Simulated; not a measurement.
**ZrS2: properties of a relaxed candidate**

Aim: for this structure of ZrS2, compute bands, density of states and charges, tighten the relaxation, compute its phonons and locate the band edges and the effective masses.

Program: an electronic-structure code. Level of theory: DFT PBE, scalar-relativistic, plane waves, PAW. These are calculated values, not measurements.

1 further run of the same task is left out (it didn't finish).

### 1 The system as given

The structure is trigonal, space group P-3m1 (No. 164). The conventional cell has a = 3.685 Å, b = 3.685 Å, c = 29.427 Å, α = 90.00°, β = 90.00°, γ = 120.00°. Around Zr (site symmetry -3m) lie 6 S at 2.57 Å. S (site symmetry 3m) has 3 Zr at 2.57 Å as nearest neighbours.

As a file:

```xyz
3
Lattice="3.6852 0.0000 0.0000 -1.8426 3.1915 0.0000 0.0000 0.0000 29.4271" Properties=species:S:1:pos:R:3 pbc="T T F"
Zr    0.0000    0.0000    8.4620
S     1.8426    1.0638    7.0139
S     0.0000    2.1277    9.9101
```

The cell was relaxed beforehand at this level, from a generated guess; it is a trial structure. At a tolerance of 0.02 Å it has layer group p-3m1 (No. 72); it has 3.92 Å²/atom, an uncorrected energy of -1.56 eV/atom over the elements.

It is a sheet, periodic along a and b, with vacuum along c; volumes and pressures of the box carry no meaning, and space groups named for it are those of the box.

### 2 Bands, states and charges

Input file input.yaml:

```yaml
crystal:
  lattice:
    - [3.6852142813, 3.164e-07, 0.0]
    - [-1.8426074146, 3.1914890278, 0.0]
    - [0.0, 0.0, 29.42706188]
  atoms:
    - { symbol: Zr, position: [0.0, 0.0, 0.2875577335] }
    - { symbol: S, position: [0.6666666667, 0.3333333333, 0.2383473512] }
    - { symbol: S, position: [0.3333333333, 0.6666666667, 0.3367681157] }
  periodic: [true, true, false]
basis:
  ecutwfc: 420
kpoints:
  mp_grid: { grid: [12, 12, 1] }
  band_path:
    path:
      - [0.0, 0.0, 0.0]
      - [0.5, 0.0, 0.0]
      - [0.33333333, 0.33333333, 0.0]
      - [0.0, 0.0, 0.0]
    npoints: 14
hamiltonian:
  xc: pbe
scf:
  occupations: { method: gaussian, width: 0.02 }
  n_extra_bands: 7
output:
  forces: true
  stress: true
  eigenvalues: true
  populations: true
  dos: { projected: true, de: 0.02, nscf_kmesh: { grid: [18, 18, 1] } }
  bader: true
  write_density: true
  write_potential: true
  elf: true
  volumetric_format: npy
```

On the command line:

```bash
> dft run input.yaml --threads 1 --pin off --max-ram 2048MiB --backend cpu --events-out ev --progress --plain --runs-dir out
```

Log:

```text
Warning: RAYON_NUM_THREADS=1 ignored (pool sized by the plan → 1); use --threads N
scf.n_extra_bands = 7 over 12 filled bands (N_el = 24.0): the run solves 19 bands
Engine: dft, aarch64-unknown-linux-gnu
Pseudopotentials: kind: paw
Pseudopotential: Zr, paw, valence charge 12, recommended cutoff 420 eV (normal), Zr.paw
Pseudopotential: S, paw, valence charge 6, recommended cutoff 420 eV (normal), S.paw
Functional definition: PBE
  parameter kappa = 0.804
  parameter beta = 0.06672455060314922
  exchange = pbe_x(kappa = kappa, mu = beta*pi^2/3)
  correlation = pbe_c(beta = beta)
Crystal: 3 atoms, lattice volume = 346.101 Å³
Basis set: ecut = 420 eV, 6807 PW (Γ), exchange–correlation on 50×50×400 points (8 copies of the dense FFT grid, shifted against one another)
Bands: 19, of which v1, the nominal top of the filled ones, is band 12 counted from 1 (11 counted from 0)
Symmetry: 12 space group operations
Space group: P-3m1 (ITA 164), of the structure as read, at distance tolerance 7.0e-5 Å
k-points: 19 of 144
Non-local potential: Zr, projectors of the file, l = 0: 3, l = 1: 2, l = 2: 2, l = 3: 2
Non-local potential: S, projectors of the file, l = 0: 2, l = 1: 2, l = 2: 2
PAW form: soft (Blöchl's): semilocal exchange-correlation on the pseudo side does not see the compensation charge
PAW one-centre angular grid: Zr, 590 points (default); XC on 64 Gauss nodes
PAW one-centre angular grid: S, 110 points (default); XC on 64 Gauss nodes
Initial density: superposition of atomic densities (neutral atoms: chi_scale 0, normalization atom), corrected by the library's trained network
Initial wavefunctions: pseudopotential atomic-orbital guess
Functional: x = pbe(κ = 0.804, μ = 0.2195149727645171), c = pbe(β = 0.06672455060314922)
SCF iter   1: F=—  HF=-5992.645023 eV  |F-HF|=—  |Δ(HF+E_count)|=         —  Δρ=7.19e-4  dr2=2.41e-3  ethr=1.77e-3  ⟨swp⟩=12.9  Hψ=3215  notcnv=0  defer=1
preconditioner: auto → none  [insulator: Δε(μ)=1.184 eV  Ē_g=9.165 eV  σ=0.020 eV  W_gap=1.00  n_scr=16 (ndim 8)  ℏωp=8.0 eV  f_vac=0.771  D(μ)=0.00/eV (n_scr^D=0)  ε∞_Penn≈1.8]
SCF iter   2: F=—  HF=-5992.644655 eV  |F-HF|=—  |Δ(HF+E_count)|=   3.68e-4  Δρ=3.37e-4  dr2=4.77e-4  ethr=1.01e-5  ⟨swp⟩=3.7  Hψ=1071  notcnv=0  defer=36
SCF iter   3: F=—  HF=-5992.645110 eV  |F-HF|=—  |Δ(HF+E_count)|=   4.55e-4  Δρ=1.99e-4  dr2=3.20e-4  ethr=1.99e-6  ⟨swp⟩=3.2  Hψ=688  notcnv=0  defer=36
SCF iter   4: F=—  HF=-5992.645293 eV  |F-HF|=—  |Δ(HF+E_count)|=   1.83e-4  Δρ=1.14e-4  dr2=9.19e-5  ethr=1.33e-6  ⟨swp⟩=2.2  Hψ=488  notcnv=0  defer=36
SCF iter   5: F=—  HF=-5992.645386 eV  |F-HF|=—  |Δ(HF+E_count)|=   9.25e-5  Δρ=3.33e-5  dr2=5.30e-6  ethr=3.83e-7  ⟨swp⟩=2.5  Hψ=533  notcnv=0  defer=36
SCF iter   6: F=—  HF=-5992.645430 eV  |F-HF|=—  |Δ(HF+E_count)|=   4.40e-5  Δρ=5.91e-6  dr2=1.39e-7  ethr=2.21e-8  ⟨swp⟩=3.7  Hψ=725  notcnv=0  defer=36
SCF iter   7: F=-5992.645430 eV  HF=-5992.645430 eV  |F-HF|=6.75e-9  |Δ(HF+E_count)|=   7.86e-7  Δρ=1.15e-6  dr2=4.84e-9  ethr=4.17e-10  ⟨swp⟩=26.5  Hψ=4013  notcnv=0
SCF 1 converged in 7 iterations: F = -5992.645430 eV  dr2 = 4.84e-9
NSCF: frozen V_eff on 43 k-points
NSCF: frozen V_eff on 37 k-points
SCF converged after 7 iterations
Free energy (F): -5992.645430 eV
Harris-Foulkes:  -5992.645430 eV  (|F-HF|=6.75e-9)
Internal energy: -5992.645430 eV  (E = F + TS)
E sigma→0 (E₀):  -5992.645430 eV
Fermi energy:    -5.868346 eV
--- Per-component energies (eV) ---
  E_band       = -485.732265
  E_kinetic    = 545.616239
  E_local      = -27667.297640  (includes V_loc(G=0)·N_el)
  E_nonlocal   = 134.494314
  E_hartree    = 13478.467793
  E_xc         = -356.427283
  E_vxc        = -366.336322  (∫ρ·V_xc dr)
  E_paw        = -4153.774392  (= ΣΔE_a)
  E_vpaw       = -89.139973  (= ΣTr[D̂ρ^β])
  E_aug_tail   = 0.000027  (compensation charges beyond the density's cutoff)
  E_ewald      = 12026.275512
  E_smearing   = -0.000000  (= −TS)
  E_closure    = -0.000000  (closes the sum)
  Σ components = -5992.645430   (vs F -5992.645430, Δ=0.00e0)
--- Forces (eV/Å), atoms counted from 1 ---
  atom   1  Zr    -0.00000000     0.00000000     0.00000000
  atom   2  S      0.00000000    -0.00000000     0.00003342
  atom   3  S     -0.00000000     0.00000000    -0.00003342
  max |Σ_I F_I| component: 1.85e-17 eV/Å
--- 2D stress c σ (N/m, compression-positive) ---
        0.000002       0.000000       0.000000
        0.000000       0.000002       0.000000
        0.000000       0.000000       0.000000
  P = ½ c Tr σ = 0.0000 N/m
--- Band table (eV; the first three rows and the last of 19) ---
  k-point 0: bands = ["-55.3530", "-33.4067", "-33.2605", "-33.2605", "-18.8118", "-17.6676", "-10.1143", "-9.0680", "-9.0680", "-7.2531", "-6.4688", "-6.4688", "-4.7767", "-4.7767", "-3.8315", "-1.2381 (-1.2381°)", "-1.2381 (-1.2381°)", "-0.9198", "-0.4051"]
  k-point 1: bands = ["-55.3518", "-33.4030", "-33.2776", "-33.2642", "-18.7425", "-17.6788", "-10.0280", "-9.2085", "-9.0253", "-7.0958", "-6.9216", "-6.6663", "-4.7051", "-4.5349", "-3.7351", "-1.5986 (-1.5986°)", "-1.2870 (-1.2870°)", "-0.7132", "-0.2560"]
  k-point 2: bands = ["-55.3485", "-33.3932", "-33.3237", "-33.2741", "-18.5499", "-17.7077", "-9.7979", "-9.4486", "-8.9198", "-7.8278", "-7.0255", "-6.8527", "-4.7530", "-4.0605", "-3.4894", "-1.9820", "-1.3566 (-1.3566°)", "-0.2251", "0.1064"]
  k-point 18: bands = ["-55.3330", "-33.4308", "-33.4308", "-33.3453", "-17.6721", "-17.6721", "-9.6303", "-9.6303", "-9.5060", "-8.2213", "-8.2213", "-7.9778", "-4.0819", "-3.2989", "-3.2989", "-1.1697", "-1.1697", "2.1453", "2.5559"]
  ° read free of the cell's end (the report's vacuum.weakly_bound_levels)
--- Löwdin populations: 3 sites ---
  site symbol       q [e]
     0     Zr     11.1750
     1      S      6.3443
     2      S      6.3443
  spilling = 0.005687 (of n_electrons = 24.000000)
--- Bader charges: 3 sites ---
  site symbol  charge [e]  shift [e]
     0     Zr      2.0904     0.0011
     1      S     -1.0452     0.0006
     2      S     -1.0452     0.0006
  estimated error of the sums over rays = 7.7e-4 e
```

Wall time 51 s (1 thread of Arm Neoverse V1, shared host); peak memory 0.51 GiB.

Site by site:

```
atom  Löwdin electrons  Bader charge (e)  Bader volume (Å³)
 Zr1             11.18             +2.09               12.7
  S2              6.34             -1.05               30.7
  S3              6.34             -1.05               30.7
```

bands.tsv at the labelled points (eV, zero at the valence-band top; the bands nearest the gap):

```tsv
point	band 9	band 10	band 11	band 12	band 13	band 14	band 15	band 16
Γ	-2.60	-0.79	0.00	0.00	1.69	1.69	2.64	5.23
M	-2.36	-2.17	-1.11	-0.92	1.20	3.36	3.65	5.58
K	-3.04	-1.75	-1.75	-1.51	2.39	3.17	3.17	5.30
Γ	-2.60	-0.79	0.00	0.00	1.69	1.69	2.64	5.23
```

Highest filled and lowest empty level along the path:

```
distance (1/Å)  highest filled (eV)  lowest empty (eV)
          0.00                 0.00               1.69
          0.28                -0.44               1.75
          0.56                -0.53               1.46
          0.84                -0.94               1.24
          1.07                -1.03               1.28
          1.23                -1.15               1.74
          1.39                -1.32               2.21
          1.55                -1.51               2.39
          1.88                -0.94               2.25
          2.20                -0.35               2.10
          2.53                -0.21               1.81
```

States per cell in windows of 1 eV, from dos.tsv and pdos.tsv (zero at the valence-band top):

```
from  to  total  Zr 4d  S 3p
  -4  -3   2.65   0.65  1.75
  -3  -2   4.27   1.11  2.95
  -2  -1   2.89   0.38  2.36
  -1   0   2.03   0.12  1.85
   0   1   0.00   0.00  0.00
   1   2   1.53   1.16  0.28
   2   3   1.79   1.33  0.39
   3   4   2.68   2.20  0.37
   4   5   1.49   0.79  0.43
   5   6   2.25   1.14  0.67
```

The solved bands begin to run out at 6.1 eV, so nothing above is shown.

Below -4 eV lie 12 or so more states.

Density in a lattice plane of the grid's cell (edges 3.69 and 29.43 Å, at 0.000 of the third edge), which holds Zr.

Ten even steps from '0' (0.00 e/Å³) to '9' (3.91 e/Å³):
```
000000
000000
000000
000000
000000
000000
000000
000000
000000
000000
000000
000000
000000
950005
000000
000000
000000
000000
000000
000000
```
Columns run along the first of these edges and rows up along the second, over one cell in 6 and 20 even steps from the bottom left corner. Atoms in the plane (fractional): Zr at (0.00, 0.29).

ELF in the same plane.

Values, 12 rows by 6 columns:
```
0.00 0.00 0.00 0.00 0.00 0.00
0.00 0.00 0.00 0.00 0.00 0.00
0.00 0.00 0.00 0.00 0.00 0.00
0.00 0.00 0.00 0.00 0.00 0.00
0.00 0.00 0.00 0.00 0.00 0.00
0.00 0.00 0.00 0.00 0.00 0.00
0.00 0.00 0.01 0.03 0.01 0.00
0.04 0.16 0.71 0.79 0.71 0.16
0.12 0.12 0.64 0.77 0.64 0.12
0.00 0.00 0.03 0.06 0.03 0.00
0.00 0.00 0.00 0.00 0.00 0.00
0.00 0.00 0.00 0.00 0.00 0.00
```
Columns run along the first of these edges and rows up along the second, over one cell in 6 and 12 even steps from the bottom left corner. Atoms in the plane (fractional): Zr at (0.00, 0.29).

Both are smooth fields of the valence electrons: close to the nuclei they are not physical.

Maxima of ELF outside the ion cores: 0.92 beside S, off the lines to its neighbours, 0.9 Å from S.

### 3 Tight relaxation for the response runs, on the response runs' mesh and smearing

Input file input.yaml:

```yaml
crystal:
  lattice:
    - [3.6852142813, 3.164e-07, 0.0]
    - [-1.8426074146, 3.1914890278, 0.0]
    - [0.0, 0.0, 29.42706188]
  atoms:
    - { symbol: Zr, position: [0.0, 0.0, 0.2875577335] }
    - { symbol: S, position: [0.6666666667, 0.3333333333, 0.2383473512] }
    - { symbol: S, position: [0.3333333333, 0.6666666667, 0.3367681157] }
  periodic: [true, true, false]
basis:
  ecutwfc: 420
kpoints:
  mp_grid: { grid: [12, 12, 1] }
hamiltonian:
  xc: pbe
scf:
  occupations: { method: fixed }
output:
  forces: true
  stress: true
  eigenvalues: true
relax:
  adjacent_minimum: "off"
  f_tol: 0.001
  max_steps: 60
  cell: { stress_2d_tol: 0.005 }
```

On the command line:

```bash
> dft run input.yaml --threads 1 --pin off --max-ram 2048MiB --backend cpu --events-out ev --progress --plain --runs-dir out
```

Log, shortened:

```text
Warning: RAYON_NUM_THREADS=1 ignored (pool sized by the plan → 1); use --threads N
[...]
[... 4 set-up lines as earlier in the session ...]
[...]
Crystal: 3 atoms, lattice volume = 346.101 Å³
Basis set: ecut = 420 eV, 6807 PW (Γ), exchange–correlation on 50×50×400 points (8 copies of the dense FFT grid, shifted against one another)
Bands: 16, of which v1, the nominal top of the filled ones, is band 12 counted from 1 (11 counted from 0)
[... 2 set-up lines as earlier in the session ...]
k-points: 19 of 144
[...]
SCF iter   1: F=—  HF=-5992.645078 eV  |F-HF|=—  |Δ(HF+E_count)|=         —  Δρ=7.23e-4  dr2=2.34e-3  ethr=1.77e-3  ⟨swp⟩=6.8  Hψ=1901  notcnv=0  defer=36
[...]
        0.000104       0.000000       0.000000
        0.000000       0.000104       0.000000
        0.000000       0.000000       0.000000
  P = ½ c Tr σ = 0.0001 N/m
--- Band table (eV; the first three rows and the last of 19) ---
  k-point 0: bands = ["-55.3529", "-33.4066", "-33.2605", "-33.2605", "-18.8118", "-17.6676", "-10.1142", "-9.0679", "-9.0679", "-7.2531", "-6.4688", "-6.4688", "-4.7766", "-4.7766", "-3.8315", "-1.2381"]
[...]
--- Relaxed structure (1 steps of the walk, 1 accepted, 1 SCFs on fresh bases) ---
  F+E_penalty+E_count = -5992.64543050 eV   max|allowed force component| = 8.456e-7 eV/Å   (the final SCF, on the basis selected at the relaxed cell)
  cell:  # Å, volume = 346.1011 Å³
    - [3.6852142813028794, 3.1636510628374175e-7, 0.0]
    - [-1.8426074146316587, 3.191489027814953, 0.0]
    - [0.0, 0.0, 29.42706188]
  atoms:
    - { symbol: Zr, position: [0.0, 0.0, 0.2875577334666667] }
    - { symbol: S, position: [0.6666666666666667, 0.3333333333333333, 0.23834735121666667] }
    - { symbol: S, position: [0.3333333333333333, 0.6666666666666665, 0.33676811571666665] }
```

Run time: 20 s. Hardware: 1 thread of Arm Neoverse V1, shared host; peak memory 0.51 GiB.

The steps of the relaxation:

```
step  energy from step 1 (eV/cell)  largest force component (eV/Å)  area (Å²)
   1                        0.0000                          0.0000     11.761
   2                        0.0000                          0.0000     11.761
```

Step 1 is the start. The plane-wave basis is chosen anew at step 2, where the geometry repeats and the energy can jump.

```csv
,before,after
a (Å),3.685,3.685
b (Å),3.685,3.685
γ (°),120.0,120.0
area (Å²/atom),3.92,3.92
thickness between outermost nuclei (Å),2.90,2.90
shortest distance (Å),2.574,2.574
layer group,p-3m1 (No. 72),p-3m1 (No. 72)
```

### 4 A run with other settings

Changes to input.yaml since step 3:

```diff
@@ -11,3 +11,3 @@
 basis:
-  ecutwfc: 420
+  ecutwfc: "80 eV"
 kpoints:
@@ -18,10 +18,6 @@
   occupations: { method: fixed }
+  max_iter: 60
 output:
   forces: true
+  eigenvalues: true
   stress: true
-  eigenvalues: true
-relax:
-  adjacent_minimum: "off"
-  f_tol: 0.001
-  max_steps: 60
-  cell: { stress_2d_tol: 0.005 }
```

On the command line:

```bash
> dft run input.yaml --threads 1 --pin off --max-ram 2048MiB --backend cpu --events-out ev --progress --plain --runs-dir out
```

Log, shortened:

```text
Warning: basis.ecutwfc = 80 eV is below the records' recommended 420 eV, and the density's cutoff is lower with it unless basis.ecutrho_ratio is high enough to keep the records' density cutoff: compare with a run at a higher cutoff
Warning: RAYON_NUM_THREADS=1 ignored (pool sized by the plan → 1); use --threads N
[...]
[... 4 set-up lines as earlier in the session ...]
[...]
Crystal: 3 atoms, lattice volume = 346.101 Å³
Basis set: ecut = 80 eV, 577 PW (Γ), exchange–correlation on 24×24×180 points (8 copies of the dense FFT grid, shifted against one another)
Bands: 16, of which v1, the nominal top of the filled ones, is band 12 counted from 1 (11 counted from 0)
[... 2 set-up lines as earlier in the session ...]
k-points: 19 of 144
[...]
SCF iter   1: F=—  HF=-5930.512447 eV  |F-HF|=—  |Δ(HF+E_count)|=         —  Δρ=8.93e-2  dr2=2.66e1  ethr=1.77e-3  ⟨swp⟩=6.2  Hψ=1579  notcnv=0  defer=32
[...]
SCF iter  11: F=-5915.628293 eV  HF=-5915.628293 eV  |F-HF|=2.02e-9  |Δ(HF+E_count)|=   1.31e-7  Δρ=8.43e-7  dr2=3.17e-9  ethr=4.17e-10  ⟨swp⟩=19.2  Hψ=2662  notcnv=0
[...]
SCF converged after 11 iterations
Free energy (F): -5915.628293 eV
[...]
E sigma→0 (E₀):  -5915.628293 eV
Fermi energy:    -7.925280 eV
[...]
--- Forces (eV/Å), atoms counted from 1 ---
  atom   1  Zr     0.00000000     0.00000000     0.00000000
  atom   2  S      0.00000000     0.00000000    -1.54922613
  atom   3  S     -0.00000000    -0.00000000     1.54922613
[...]
--- 2D stress c σ (N/m, compression-positive) ---
        5.324979       0.000000       0.000000
        0.000000       5.324979       0.000000
        0.000000       0.000000       0.000000
  P = ½ c Tr σ = 5.3250 N/m
--- Band table (eV; the first three rows and the last of 19) ---
  k-point 0: bands = ["-71.5660", "-39.3574", "-39.3574", "-38.7093", "-21.3326", "-19.7733", "-12.1315", "-10.5774", "-10.5774", "-8.7251", "-7.9253", "-7.9253", "-5.5640", "-5.5640", "-4.5594", "-2.5751"]
[...]
```

Run time: 1.4 s. Hardware: 1 thread of Arm Neoverse V1, shared host; peak memory 0.26 GiB.

### 5 Can this result be trusted?

This run ends as converged, with warnings (cutoff below recommended, slab electrons at coulomb cutoff). Its log warns: «basis.ecutwfc = 80 eV is below the records' recommended 420 eV ...»

In the input, basis.ecutwfc is 80 eV. The cutoff lies far under what these potentials need. The potentials' recommended cutoff is 420 eV.

The way back: set basis.ecutwfc to 420.

| run | ending | energy change | gap (eV) | force (eV/Å) | cycles | time |
| --- | --- | --- | --- | --- | --- | --- |
| step 3 | converged | 0 | 1.20 | 0.00 | 19 | 20 s |
| altered | converged | +25.67 eV/atom | 1.76 | 1.55 | 11 | 1.4 s |

Changing the cutoff moves the energy by +25.67 eV/atom, and the gap on the mesh goes from 1.20 to 1.76 eV and the largest force goes from 0.00 to 1.55 eV/Å. The lower cutoff gives the higher energy: the smaller basis describes the state less well. The log warns that the cutoff is under what these potentials recommend, so the shift is basis error.

(Part 1 of 2 ends here.)
